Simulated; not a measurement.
# HfH2: a trial structure relaxed, part 2 of 3

Where does this trial cell of HfH2 go when cell and atoms are let free?

DFT PBE, scalar-relativistic, plane waves, PAW. The steps go on from the part before.

## 3. A loose first relaxation

Contents of input.yaml:

```yaml
crystal:
  lattice:
    - [4.06178107, 0.0, 0.0]
    - [0.0, 4.06178107, 0.0]
    - [0.0, 0.0, 5.17632729]
  atoms:
    - { symbol: Hf, position: [0.5, 0.5, 0.42329513] }
    - { symbol: Hf, position: [0.0, 0.0, 0.94402802] }
    - { symbol: H, position: [0.20390359, 0.5, 0.7423132] }
    - { symbol: H, position: [0.79609641, 0.5, 0.7423132] }
    - { symbol: H, position: [0.5, 0.20390359, 0.7423132] }
    - { symbol: H, position: [0.5, 0.79609641, 0.7423132] }
basis:
  ecutwfc: 420
kpoints:
  mp_grid: { grid: [4, 4, 4] }
hamiltonian:
  xc: pbe
scf:
  occupations: { method: gaussian, width: 0.1 }
  lower_state_search: "off"
output:
  forces: true
  stress: true
  eigenvalues: true
relax:
  adjacent_minimum: "off"
  f_tol: 0.04
  max_steps: 70
  cell: { stress_tol: 0.4 }
```

Started as:

```sh
> dft run input.yaml --threads 1 --pin off --max-ram 2560MiB --backend cpu --events-out ev --progress --plain --runs-dir out
```

The log of the run:

```text
Warning: RAYON_NUM_THREADS=1 ignored (pool sized by the plan → 1); use --threads N
Engine: dft, x86_64-unknown-linux-gnu
[... 4 set-up lines as earlier in the session ...]
  parameter kappa = 0.804
  parameter beta = 0.06672455060314922
  exchange = pbe_x(kappa = kappa, mu = beta*pi^2/3)
  correlation = pbe_c(beta = beta)
Crystal: 6 atoms, lattice volume = 85.399 Å³
Basis set: ecut = 420 eV, 1657 PW (Γ), exchange–correlation on 60×60×72 points (8 copies of the dense FFT grid, shifted against one another)
Bands: 34, of which v1, the nominal top of the filled ones, is band 28 counted from 1 (27 counted from 0)
[... 2 set-up lines as earlier in the session ...]
k-points: 18 of 64 (time reversal used)
Non-local potential: Hf, projectors of the file, l = 0: 3, l = 1: 2, l = 2: 2, l = 3: 3
Non-local potential: H, projectors of the file, l = 0: 2, l = 1: 1
PAW form: soft (Blöchl's): semilocal exchange-correlation on the pseudo side does not see the compensation charge
PAW one-centre angular grid: Hf, 590 points (default); XC on 64 Gauss nodes
PAW one-centre angular grid: H, 110 points (default); XC on 64 Gauss nodes
Initial density: superposition of atomic densities (neutral atoms: chi_scale 0, normalization atom), corrected by the library's trained network
Initial wavefunctions: pseudopotential atomic-orbital guess
Functional: x = pbe(κ = 0.804, μ = 0.2195149727645171), c = pbe(β = 0.06672455060314922)
SCF iter   1: F=—  HF=-31502.780837 eV  |F-HF|=—  |Δ(HF+E_count)|=         —  Δρ=6.47e-3  dr2=7.94e-2  ethr=1.77e-3  ⟨swp⟩=3.7  Hψ=1904  notcnv=0
preconditioner: auto → Kerker (q_TF=auto, 2.543 Å⁻¹)  [metal: Δε(μ)=0.090 eV  Ē_g=11.912 eV  σ=0.100 eV  W_gap=0.46  n_scr=28 (ndim 8)  ℏωp=25.4 eV  f_vac=0.000  D(μ)=0.99/eV (n_scr^D=2)]
SCF iter   2: F=—  HF=-31502.774026 eV  |F-HF|=—  |Δ(HF+E_count)|=   6.81e-3  Δρ=4.00e-3  dr2=3.19e-2  ethr=1.42e-4  ⟨swp⟩=1.0  Hψ=756  notcnv=0
preconditioner: auto → Resta (q_TF=auto, 2.543 Å⁻¹)  ε∞=5.5  [insulator: Δε(μ)=0.107 eV  Ē_g=11.918 eV  σ=0.100 eV  W_gap=0.53  n_scr=28 (ndim 8)  ℏωp=25.4 eV  f_vac=0.000  D(μ)=0.92/eV (n_scr^D=2)  ε∞_Penn≈5.5]
SCF iter   3: F=—  HF=-31502.771624 eV  |F-HF|=—  |Δ(HF+E_count)|=   2.40e-3  Δρ=1.95e-3  dr2=8.74e-3  ethr=5.69e-5  ⟨swp⟩=2.0  Hψ=954  notcnv=0
SCF iter   4: F=—  HF=-31502.768612 eV  |F-HF|=—  |Δ(HF+E_count)|=   3.01e-3  Δρ=7.93e-4  dr2=5.75e-4  ethr=1.56e-5  ⟨swp⟩=2.0  Hψ=954  notcnv=0
SCF iter   5: F=—  HF=-31502.768618 eV  |F-HF|=—  |Δ(HF+E_count)|=   6.51e-6  Δρ=2.61e-4  dr2=5.32e-5  ethr=1.03e-6  ⟨swp⟩=2.0  Hψ=1099  notcnv=0
SCF iter   6: F=—  HF=-31502.768585 eV  |F-HF|=—  |Δ(HF+E_count)|=   3.28e-5  Δρ=1.06e-4  dr2=9.55e-6  ethr=9.49e-8  ⟨swp⟩=2.0  Hψ=1111  notcnv=0  defer=10
SCF iter   7: F=—  HF=-31502.768583 eV  |F-HF|=—  |Δ(HF+E_count)|=   2.15e-6  Δρ=4.37e-5  dr2=1.89e-6  ethr=1.70e-8  ⟨swp⟩=2.0  Hψ=1083  notcnv=0  defer=13
SCF iter   8: F=—  HF=-31502.768583 eV  |F-HF|=—  |Δ(HF+E_count)|=   1.76e-9  Δρ=1.39e-5  dr2=2.18e-7  ethr=3.37e-9  ⟨swp⟩=2.0  Hψ=954  notcnv=0  defer=13
SCF iter   9: F=-31502.768583 eV  HF=-31502.768583 eV  |F-HF|=5.44e-8  |Δ(HF+E_count)|=   9.39e-9  Δρ=8.46e-6  dr2=4.40e-8  ethr=1.79e-10  ⟨swp⟩=8.8  Hψ=2588  notcnv=0
SCF 1 converged in 9 iterations: F = -31502.768583 eV  dr2 = 4.40e-8
relax step   1: F+E_penalty+E_count = -31502.76858316 eV  Δ(F+E_penalty+E_count) = +0.000e0 eV  max|allowed force component| = 8.966e-1 eV/Å  Δτ_max = 0.0000 Å  P = -19.639 GPa  Ω = 85.399 Å³  (9 SCF iters, dr2 threshold 1.00e-7 eV, accepted)
Crystal: 6 atoms, lattice volume = 73.825 Å³
Basis set: ecut = 420 eV, 1465 PW (Γ), exchange–correlation on 60×60×72 points (8 copies of the dense FFT grid, shifted against one another)
Initial density: handed on by an earlier stage of this run
Initial wavefunctions: those handed on with the density
iter 1 solved again at ethr=1.63e-4 eV; its pass at ethr=3.10e-3 eV (dr2=9.11e-2 eV) is discarded
SCF iter   1: F=—  HF=-31504.175172 eV  |F-HF|=—  |Δ(HF+E_count)|=         —  Δρ=1.30e-2  dr2=9.53e-2  ethr=1.63e-4  ⟨swp⟩=1.0  Hψ=2842  notcnv=0
preconditioner: auto → Kerker (q_TF=auto, 2.605 Å⁻¹)  [metal: Δε(μ)=0.086 eV  Ē_g=11.967 eV  σ=0.100 eV  W_gap=0.40  n_scr=20 (ndim 8)  ℏωp=27.3 eV  f_vac=0.000  D(μ)=1.11/eV (n_scr^D=6)]
SCF iter   2: F=—  HF=-31504.152437 eV  |F-HF|=—  |Δ(HF+E_count)|=   2.27e-2  Δρ=6.04e-3  dr2=2.36e-2  ethr=1.63e-4  ⟨swp⟩=3.0  Hψ=1219  notcnv=0
SCF iter   3: F=—  HF=-31504.147504 eV  |F-HF|=—  |Δ(HF+E_count)|=   4.93e-3  Δρ=1.55e-3  dr2=2.02e-3  ethr=4.22e-5  ⟨swp⟩=2.0  Hψ=1187  notcnv=0
SCF iter   4: F=—  HF=-31504.145856 eV  |F-HF|=—  |Δ(HF+E_count)|=   1.65e-3  Δρ=8.71e-4  dr2=5.11e-4  ethr=3.60e-6  ⟨swp⟩=2.0  Hψ=1118  notcnv=0
SCF iter   5: F=—  HF=-31504.145972 eV  |F-HF|=—  |Δ(HF+E_count)|=   1.16e-4  Δρ=2.02e-4  dr2=4.53e-5  ethr=9.12e-7  ⟨swp⟩=2.1  Hψ=1108  notcnv=0
SCF iter   6: F=—  HF=-31504.145976 eV  |F-HF|=—  |Δ(HF+E_count)|=   3.98e-6  Δρ=8.22e-5  dr2=8.52e-6  ethr=8.09e-8  ⟨swp⟩=2.0  Hψ=1118  notcnv=0
SCF iter   7: F=—  HF=-31504.145977 eV  |F-HF|=—  |Δ(HF+E_count)|=   9.67e-7  Δρ=6.46e-5  dr2=5.38e-6  ethr=1.52e-8  ⟨swp⟩=2.1  Hψ=1101  notcnv=0
SCF iter   8: F=-31504.145972 eV  HF=-31504.145972 eV  |F-HF|=1.73e-7  |Δ(HF+E_count)|=   4.51e-6  Δρ=1.67e-5  dr2=3.45e-7  ethr=1.07e-9  ⟨swp⟩=3.4  Hψ=2657  notcnv=0
SCF 2 converged in 8 iterations: F = -31504.145972 eV  dr2 = 3.45e-7
relax step   2: F+E_penalty+E_count = -31504.14597218 eV  Δ(F+E_penalty+E_count) = -1.377e0 eV  max|allowed force component| = 7.954e-1 eV/Å  Δτ_max = 0.0733 Å  P = -15.564 GPa  Ω = 73.825 Å³  energy of the carried Pulay correction = +8.002e-3 eV  (8 SCF iters, dr2 threshold 6.00e-7 eV, accepted)
Crystal: 6 atoms, lattice volume = 63.787 Å³
Basis set: ecut = 420 eV, 1231 PW (Γ), exchange–correlation on 60×60×72 points (8 copies of the dense FFT grid, shifted against one another)
iter 1 solved again at ethr=2.29e-4 eV; its pass at ethr=3.10e-3 eV (dr2=1.28e-1 eV) is discarded
SCF iter   1: F=—  HF=-31505.104125 eV  |F-HF|=—  |Δ(HF+E_count)|=         —  Δρ=1.45e-2  dr2=1.31e-1  ethr=2.29e-4  ⟨swp⟩=1.0  Hψ=2892  notcnv=0
preconditioner: auto → Resta (q_TF=auto, 2.670 Å⁻¹)  ε∞=4.9  [insulator: Δε(μ)=0.118 eV  Ē_g=17.033 eV  σ=0.100 eV  W_gap=0.55  n_scr=18 (ndim 8)  ℏωp=33.5 eV  f_vac=0.000  D(μ)=0.53/eV (n_scr^D=0)  ε∞_Penn≈4.9]
SCF iter   2: F=—  HF=-31505.072469 eV  |F-HF|=—  |Δ(HF+E_count)|=   3.17e-2  Δρ=5.82e-3  dr2=1.16e-2  ethr=2.29e-4  ⟨swp⟩=2.0  Hψ=950  notcnv=0
SCF iter   3: F=—  HF=-31505.069099 eV  |F-HF|=—  |Δ(HF+E_count)|=   3.37e-3  Δρ=2.26e-3  dr2=2.52e-3  ethr=2.07e-5  ⟨swp⟩=2.0  Hψ=1203  notcnv=0
SCF iter   4: F=—  HF=-31505.068591 eV  |F-HF|=—  |Δ(HF+E_count)|=   5.08e-4  Δρ=1.01e-3  dr2=6.63e-4  ethr=4.50e-6  ⟨swp⟩=2.0  Hψ=1115  notcnv=0
SCF iter   5: F=—  HF=-31505.068754 eV  |F-HF|=—  |Δ(HF+E_count)|=   1.62e-4  Δρ=2.44e-4  dr2=4.28e-5  ethr=1.18e-6  ⟨swp⟩=2.0  Hψ=1113  notcnv=0
SCF iter   6: F=—  HF=-31505.068737 eV  |F-HF|=—  |Δ(HF+E_count)|=   1.68e-5  Δρ=5.58e-5  dr2=2.62e-6  ethr=7.63e-8  ⟨swp⟩=2.1  Hψ=852  notcnv=0
SCF iter   7: F=—  HF=-31505.068738 eV  |F-HF|=—  |Δ(HF+E_count)|=   1.33e-6  Δρ=2.60e-5  dr2=4.93e-7  ethr=1.07e-9  ⟨swp⟩=6.0  Hψ=2638  notcnv=0
SCF iter   8: F=-31505.068738 eV  HF=-31505.068738 eV  |F-HF|=7.38e-8  |Δ(HF+E_count)|=   1.49e-7  Δρ=6.59e-6  dr2=2.61e-8  ethr=8.80e-10  ⟨swp⟩=4.6  Hψ=2376  notcnv=0
SCF 3 converged in 8 iterations: F = -31505.068738 eV  dr2 = 2.61e-8
relax step   3: F+E_penalty+E_count = -31505.06873809 eV  Δ(F+E_penalty+E_count) = -9.228e-1 eV  max|allowed force component| = 8.491e-1 eV/Å  Δτ_max = 0.0909 Å  P = -8.838 GPa  Ω = 63.787 Å³  energy of the carried Pulay correction = +1.595e-2 eV  (8 SCF iters, dr2 threshold 6.00e-7 eV, accepted)
[... from here on, the SCF cycles and remarks between the steps are left out ...]
relax step   4: F+E_penalty+E_count = -31505.35831508 eV  Δ(F+E_penalty+E_count) = -2.896e-1 eV  max|allowed force component| = 5.403e-1 eV/Å  Δτ_max = 0.1318 Å  P = +0.475 GPa  Ω = 56.740 Å³  energy of the carried Pulay correction = +2.220e-2 eV  (8 SCF iters, dr2 threshold 6.00e-7 eV, accepted)
relax step   5: F+E_penalty+E_count = -31505.46352726 eV  Δ(F+E_penalty+E_count) = -1.052e-1 eV  max|allowed force component| = 2.920e-1 eV/Å  Δτ_max = 0.1412 Å  P = +0.328 GPa  Ω = 56.376 Å³  energy of the carried Pulay correction = +2.254e-2 eV  (8 SCF iters, dr2 threshold 6.00e-7 eV, accepted)
relax step   6: F+E_penalty+E_count = -31505.64930055 eV  Δ(F+E_penalty+E_count) = -1.858e-1 eV  max|allowed force component| = 3.049e-1 eV/Å  Δτ_max = 0.0904 Å  P = -0.346 GPa  Ω = 55.563 Å³  energy of the carried Pulay correction = +2.331e-2 eV  (8 SCF iters, dr2 threshold 6.00e-7 eV, accepted)
relax step   7: F+E_penalty+E_count = -31505.87020383 eV  Δ(F+E_penalty+E_count) = -2.209e-1 eV  max|allowed force component| = 5.656e-1 eV/Å  Δτ_max = 0.0904 Å  P = +0.667 GPa  Ω = 54.216 Å³  energy of the carried Pulay correction = +2.459e-2 eV  (8 SCF iters, dr2 threshold 6.00e-7 eV, accepted)
relax step   8: F+E_penalty+E_count = -31506.08922339 eV  Δ(F+E_penalty+E_count) = -2.190e-1 eV  max|allowed force component| = 5.615e-1 eV/Å  Δτ_max = 0.1029 Å  P = +3.037 GPa  Ω = 52.892 Å³  energy of the carried Pulay correction = +2.588e-2 eV  (8 SCF iters, dr2 threshold 6.00e-7 eV, accepted)
relax step   9: F+E_penalty+E_count = -31506.35841029 eV  Δ(F+E_penalty+E_count) = -2.692e-1 eV  max|allowed force component| = 2.630e-1 eV/Å  Δτ_max = 0.1598 Å  P = +2.937 GPa  Ω = 53.237 Å³  energy of the carried Pulay correction = +2.555e-2 eV  (9 SCF iters, dr2 threshold 6.00e-7 eV, accepted)
relax step  10: F+E_penalty+E_count = -31506.29333393 eV  Δ(F+E_penalty+E_count) = +6.508e-2 eV  max|allowed force component| = 3.833e-1 eV/Å  Δτ_max = 0.1146 Å  P = +1.110 GPa  Ω = 54.767 Å³  energy of the carried Pulay correction = +2.407e-2 eV  (9 SCF iters, dr2 threshold 6.00e-7 eV, rejected (line search))
relax step  11: F+E_penalty+E_count = -31506.37066768 eV  Δ(F+E_penalty+E_count) = -1.226e-2 eV  max|allowed force component| = 1.012e-1 eV/Å  Δτ_max = 0.0383 Å  P = -2.535 GPa  Ω = 55.574 Å³  energy of the carried Pulay correction = +2.330e-2 eV  (11 SCF iters, accepted)
relax step  12: F+E_penalty+E_count = -31506.37288517 eV  Δ(F+E_penalty+E_count) = -2.217e-3 eV  max|allowed force component| = 1.223e-1 eV/Å  Δτ_max = 0.0182 Å  P = -0.109 GPa  Ω = 54.992 Å³  energy of the carried Pulay correction = +2.385e-2 eV  (8 SCF iters, dr2 threshold 6.00e-7 eV, accepted)
relax step  13: F+E_penalty+E_count = -31506.37908675 eV  Δ(F+E_penalty+E_count) = -6.202e-3 eV  max|allowed force component| = 3.864e-2 eV/Å  Δτ_max = 0.0129 Å  P = +0.745 GPa  Ω = 54.107 Å³  energy of the carried Pulay correction = +2.470e-2 eV  (8 SCF iters, dr2 threshold 6.00e-7 eV, accepted)
relax step  14: F+E_penalty+E_count = -31506.38397206 eV  Δ(F+E_penalty+E_count) = -4.885e-3 eV  max|allowed force component| = 2.114e-3 eV/Å  Δτ_max = 0.0021 Å  P = +0.026 GPa  Ω = 54.599 Å³  energy of the carried Pulay correction = +2.423e-2 eV  (6 SCF iters, dr2 threshold 6.00e-7 eV, accepted)
Basis set: ecut = 420 eV, 1091 PW (Γ), exchange–correlation on 60×60×48 points (8 copies of the dense FFT grid, shifted against one another)
Initial wavefunctions: pseudopotential atomic-orbital guess (no wavefunctions were taken with the density)
iter 1 solved again at ethr=4.65e-8 eV; its pass at ethr=3.10e-3 eV (dr2=2.61e-5 eV) is discarded
SCF iter   1: F=—  HF=-31506.376634 eV  |F-HF|=—  |Δ(HF+E_count)|=         —  Δρ=4.78e-4  dr2=1.29e-5  ethr=4.65e-8  ⟨swp⟩=3.4  Hψ=3780  notcnv=0
preconditioner: auto → Resta (q_TF=auto, 2.740 Å⁻¹)  ε∞=5.3  [insulator: Δε(μ)=0.103 eV  Ē_g=17.448 eV  σ=0.100 eV  W_gap=0.53  n_scr=18 (ndim 8)  ℏωp=36.2 eV  f_vac=0.000  D(μ)=2.38/eV (n_scr^D=18)  ε∞_Penn≈5.3]
SCF iter   2: F=—  HF=-31506.376706 eV  |F-HF|=—  |Δ(HF+E_count)|=   7.19e-5  Δρ=2.71e-4  dr2=7.16e-6  ethr=2.31e-8  ⟨swp⟩=2.4  Hψ=1147  notcnv=0
SCF iter   3: F=—  HF=-31506.376725 eV  |F-HF|=—  |Δ(HF+E_count)|=   1.84e-5  Δρ=1.54e-4  dr2=1.61e-6  ethr=1.28e-8  ⟨swp⟩=2.1  Hψ=1022  notcnv=0
SCF iter   4: F=—  HF=-31506.376735 eV  |F-HF|=—  |Δ(HF+E_count)|=   1.08e-5  Δρ=5.68e-5  dr2=2.19e-7  ethr=2.88e-9  ⟨swp⟩=3.2  Hψ=1149  notcnv=0
SCF iter   5: F=—  HF=-31506.376737 eV  |F-HF|=—  |Δ(HF+E_count)|=   1.31e-6  Δρ=1.28e-5  dr2=1.38e-8  ethr=3.91e-10  ⟨swp⟩=2.3  Hψ=1103  notcnv=0
SCF iter   6: F=-31506.376737 eV  HF=-31506.376737 eV  |F-HF|=2.60e-9  |Δ(HF+E_count)|=   7.05e-8  Δρ=2.64e-6  dr2=1.88e-9  ethr=6.86e-12  ⟨swp⟩=8.6  Hψ=3110  notcnv=0
SCF 15 converged in 6 iterations: F = -31506.376737 eV  dr2 = 1.88e-9
relax step  15: F+E_penalty+E_count = -31506.37673683 eV  Δ(F+E_penalty+E_count) = +7.235e-3 eV  max|allowed force component| = 4.787e-4 eV/Å  Δτ_max = 0.0000 Å  P = -0.024 GPa  Ω = 54.599 Å³  stress off target by 1.14e-1 GPa  SCF on the basis re-selected at this cell (its energy is not comparable with the rows above)  (6 SCF iters)
basis re-selected at this cell: Δ(F+E_penalty+E_count) = +7.235e-3 eV, ΔP = -0.050 GPa vs the last step (what re-selecting the basis moved, of the pressure what is left beyond the Pulay correction that the steps carried, after the strain that the cell walked since its last selection, with what the two solves' SCF thresholds leave and, on support functions, any second-order correction that the steps lacked; it is no measure of the basis error at this ecutwfc). The dense FFT grid was sized anew with the basis: this SCF ran on 30×30×24 points, the steps before it on 30×30×36, so part of this shift can come from that change (see relax.cell in the input reference). This SCF's stress stands 1.14e-1 GPa from its target on what of the cell is left free (relax.cell.stress_tol is 4.00e-1 GPa) and its largest allowed force component is 4.79e-4 eV/Å (relax.f_tol is 4.00e-2 eV/Å): within both
SCF converged after 6 iterations
Free energy (F): -31506.376737 eV
Harris-Foulkes:  -31506.376737 eV  (|F-HF|=2.60e-9)
Internal energy: -31506.364870 eV  (E = F + TS)
E sigma→0 (E₀):  -31506.370803 eV
Entropy (-TS):   -0.011867 eV (-1.978 meV/atom)
Fermi energy:    17.224070 eV
--- Per-component energies (eV) ---
  E_band       = -47.416350
  E_kinetic    = 902.057652
  E_local      = -10899.536842  (includes V_loc(G=0)·N_el)
  E_nonlocal   = -2483.629630
  E_hartree    = 5083.158041
  E_xc         = -636.731355
  E_vxc        = -580.191545  (∫ρ·V_xc dr)
  E_paw        = -13855.320022  (= ΣΔE_a)
  E_vpaw       = 2847.572395  (= ΣTr[D̂ρ^β])
  E_aug_tail   = -0.004833  (compensation charges beyond the density's cutoff)
  E_ewald      = -9616.357881
  E_smearing   = -0.011867  (= −TS)
  E_closure    = 0.000000  (closes the sum)
  Σ components = -31506.376737   (vs F -31506.376737, Δ=0.00e0)
--- Forces (eV/Å), atoms counted from 1 ---
  atom   1  Hf    -0.00000000     0.00000000     0.00009391
  atom   2  Hf    -0.00000000     0.00000000     0.00047867
  atom   3  H     -0.00031591     0.00000000    -0.00014314
  atom   4  H      0.00031591    -0.00000000    -0.00014314
  atom   5  H      0.00000000    -0.00031591    -0.00014314
  atom   6  H     -0.00000000     0.00031591    -0.00014314
  max |Σ_I F_I| component: 3.16e-8 eV/Å
--- Stress (GPa, compression-positive) ---
        0.020213      -0.000000       0.000000
       -0.000000       0.020213       0.000000
        0.000000       0.000000      -0.113584
  P = ⅓ Tr σ = -0.0244 GPa (-0.244 kbar)
--- Band table (eV; the first three rows and the last of 18) ---
  k-point 0: bands = ["-45.1838", "-44.7548", "-13.9876", "-13.9876", "-13.5221", "-13.3560", "-13.3456", "-13.3456", "4.7915", "4.7915", "4.8646", "4.8692", "4.8692", "4.8729", "4.9026", "5.2226", "5.2226", "5.2704", "5.2743", "5.3014", "5.3397", "5.3397", "5.7020", "10.4709", "13.8019", "15.1801", "15.1801", "16.2695", "17.7849", "19.0515", "19.0515", "21.1207", "22.0844", "22.0844"]
  k-point 1: bands = ["-45.1748", "-44.7447", "-13.9432", "-13.9432", "-13.7339", "-13.5951", "-13.3403", "-13.3403", "4.7911", "4.7911", "4.8599", "4.8690", "4.8817", "4.8823", "4.8823", "5.2465", "5.2465", "5.2488", "5.2493", "5.2937", "5.3400", "5.3400", "6.7564", "11.0907", "13.6035", "13.6035", "14.6694", "16.9663", "18.2292", "18.2292", "19.2595", "19.2688", "21.5097", "21.5596"]
  k-point 2: bands = ["-45.1657", "-44.7346", "-13.9560", "-13.8970", "-13.8970", "-13.8053", "-13.3364", "-13.3364", "4.7907", "4.7907", "4.8551", "4.8633", "4.8652", "4.8959", "4.8959", "5.2275", "5.2287", "5.2728", "5.2728", "5.2861", "5.3403", "5.3403", "8.0837", "11.9663", "12.5722", "12.5722", "14.2801", "17.2966", "17.3302", "17.3302", "18.4234", "19.5859", "23.0366", "23.1916"]
  k-point 17: bands = ["-45.1646", "-44.7339", "-13.9442", "-13.9367", "-13.9367", "-13.7996", "-13.3595", "-13.3595", "4.7957", "4.7957", "4.8612", "4.8636", "4.8662", "4.8878", "4.8878", "5.2309", "5.2505", "5.2703", "5.2703", "5.2843", "5.3415", "5.3415", "9.8057", "9.8057", "11.1951", "15.6886", "15.6886", "17.0566", "18.1533", "19.4781", "19.7202", "20.4941", "20.6871", "22.4680"]
--- Relaxed structure (14 steps of the walk, 13 accepted, 1 SCFs on fresh bases) ---
  F+E_penalty+E_count = -31506.37673683 eV   max|allowed force component| = 4.787e-4 eV/Å   (the final SCF, on the basis selected at the relaxed cell)
  cell:  # Å, volume = 54.5988 Å³
    - [4.132543310753129, -1.8041478673857823e-33, -2.95860888740021e-16]
    - [1.0380789267727424e-33, 4.132543310753129, -8.526680382475575e-33]
    - [-3.770446427405857e-16, -1.0866387822550946e-32, 3.1970411815394653]
  atoms:
    - { symbol: Hf, position: [0.5, 0.5, 0.3060932518606913] }
    - { symbol: Hf, position: [-3.3981784171337277e-17, -1.3346388613771024e-20, 0.8060729907688718] }
    - { symbol: H, position: [0.19061736892891748, 0.5, 0.8061024268426094] }
    - { symbol: H, position: [0.8093826310710825, 0.5, 0.8061024268426094] }
    - { symbol: H, position: [0.49999999999999994, 0.19061736892891748, 0.8061024268426094] }
    - { symbol: H, position: [0.49999999999999994, 0.8093826310710825, 0.8061024268426094] }
```

Wall time 1.9 min (1 thread of Intel Xeon Platinum 8259CL at 2.50GHz (Skylake/Cascade Lake), shared host); peak memory 0.44 GiB.

Relaxation path:

```
step  E - E(step 1) (eV/cell)  largest force component (eV/Å)  pressure (GPa)  volume (Å³)
   1                   0.0000                          0.8966          -19.64        85.40
   2                  -1.3774                          0.7954          -15.56        73.82
   3                  -2.3002                          0.8491           -8.84        63.79
   4                  -2.5897                          0.5403            0.48        56.74
   5                  -2.6949                          0.2920            0.33        56.38
   6                  -2.8807                          0.3049           -0.35        55.56
   7                  -3.1016                          0.5656            0.67        54.22
   8                  -3.3206                          0.5615            3.04        52.89
   9                  -3.5898                          0.2630            2.94        53.24
  10                  -3.5248                          0.3833            1.11        54.77
  11                  -3.6021                          0.1012           -2.53        55.57
  12                  -3.6043                          0.1223           -0.11        54.99
  13                  -3.6105                          0.0386            0.75        54.11
  14                  -3.6154                          0.0021            0.03        54.60
  15                  -3.6082                          0.0005           -0.02        54.60
```

Step 1 is the start. Step 15 repeats the geometry before it on a plane-wave basis chosen anew for that cell, so its energy need not be comparable with the rows above. Step 10 was tried and not accepted.

|  | before | after | change |
| --- | --- | --- | --- |
| a (Å) | 4.062 | 4.133 | +1.7 % |
| b (Å) | 4.062 | 4.133 | +1.7 % |
| c (Å) | 5.176 | 3.197 | -38.2 % |
| volume (Å³/atom) | 14.23 | 9.10 | -36.1 % |
| shortest distance (Å) | 1.656 | 1.575 | -4.9 % |
| space group (0.01 Å) | P4mm | P4/mmm | changed |

## 4. Another rough relaxation

The end of the coarse run is made exact in the group found at a tolerance of 0.06 Å and reduced to its primitive cell.

Contents of input.yaml:

```yaml
crystal:
  lattice:
    - [4.1325433108, 0.0, 0.0]
    - [0.0, 4.1325433108, 0.0]
    - [0.0, 0.0, 3.1970411815]
  atoms:
    - { symbol: Hf, position: [0.5, 0.5, 0.0] }
    - { symbol: Hf, position: [0.0, 0.0, 0.5] }
    - { symbol: H, position: [0.1906173689, 0.5, 0.5] }
    - { symbol: H, position: [0.8093826311, 0.5, 0.5] }
    - { symbol: H, position: [0.5, 0.1906173689, 0.5] }
    - { symbol: H, position: [0.5, 0.8093826311, 0.5] }
basis:
  ecutwfc: 420
kpoints:
  mp_grid: { grid: [4, 4, 6] }
hamiltonian:
  xc: pbe
scf:
  occupations: { method: gaussian, width: 0.1 }
  lower_state_search: "off"
output:
  forces: true
  stress: true
  eigenvalues: true
relax:
  adjacent_minimum: "off"
  f_tol: 0.04
  max_steps: 70
  cell: { stress_tol: 0.4 }
```

Started as:

```sh
> dft run input.yaml --threads 1 --pin off --max-ram 2560MiB --backend cpu --events-out ev --progress --plain --runs-dir out
```

The log of the run, shortened:

```text
[...]
relax step   4: F+E_penalty+E_count = -31506.34112872 eV  Δ(F+E_penalty+E_count) = -2.931e-4 eV  max|allowed force component| = 6.379e-3 eV/Å  Δτ_max = 0.0000 Å  P = -0.090 GPa  Ω = 54.942 Å³  stress off target by 3.02e-1 GPa  SCF on the basis re-selected at this cell (its energy is not [...]
SCF converged after 4 iterations
Free energy (F): -31506.341129 eV
[...]
E sigma→0 (E₀):  -31506.330316 eV
[...]
    - [0.0, 0.0, 3.1836909306019585]
  atoms:
    - { symbol: Hf, position: [0.5, 0.5, 0.0] }
    - { symbol: Hf, position: [6.996189938865956e-20, -2.9127491830424457e-36, 0.49999999999999994] }
    - { symbol: H, position: [0.1893821345242346, 0.5, 0.49999999999999994] }
    - { symbol: H, position: [0.8106178654757653, 0.5, 0.49999999999999994] }
    - { symbol: H, position: [0.5, 0.1893821345242346, 0.49999999999999994] }
    - { symbol: H, position: [0.5, 0.8106178654757653, 0.49999999999999994] }
```

It took 12 s on 1 thread of Intel Xeon Platinum 8259CL at 2.50GHz (Skylake/Cascade Lake), shared host; peak memory 0.41 GiB.

(Part 2 of 3 ends here.)
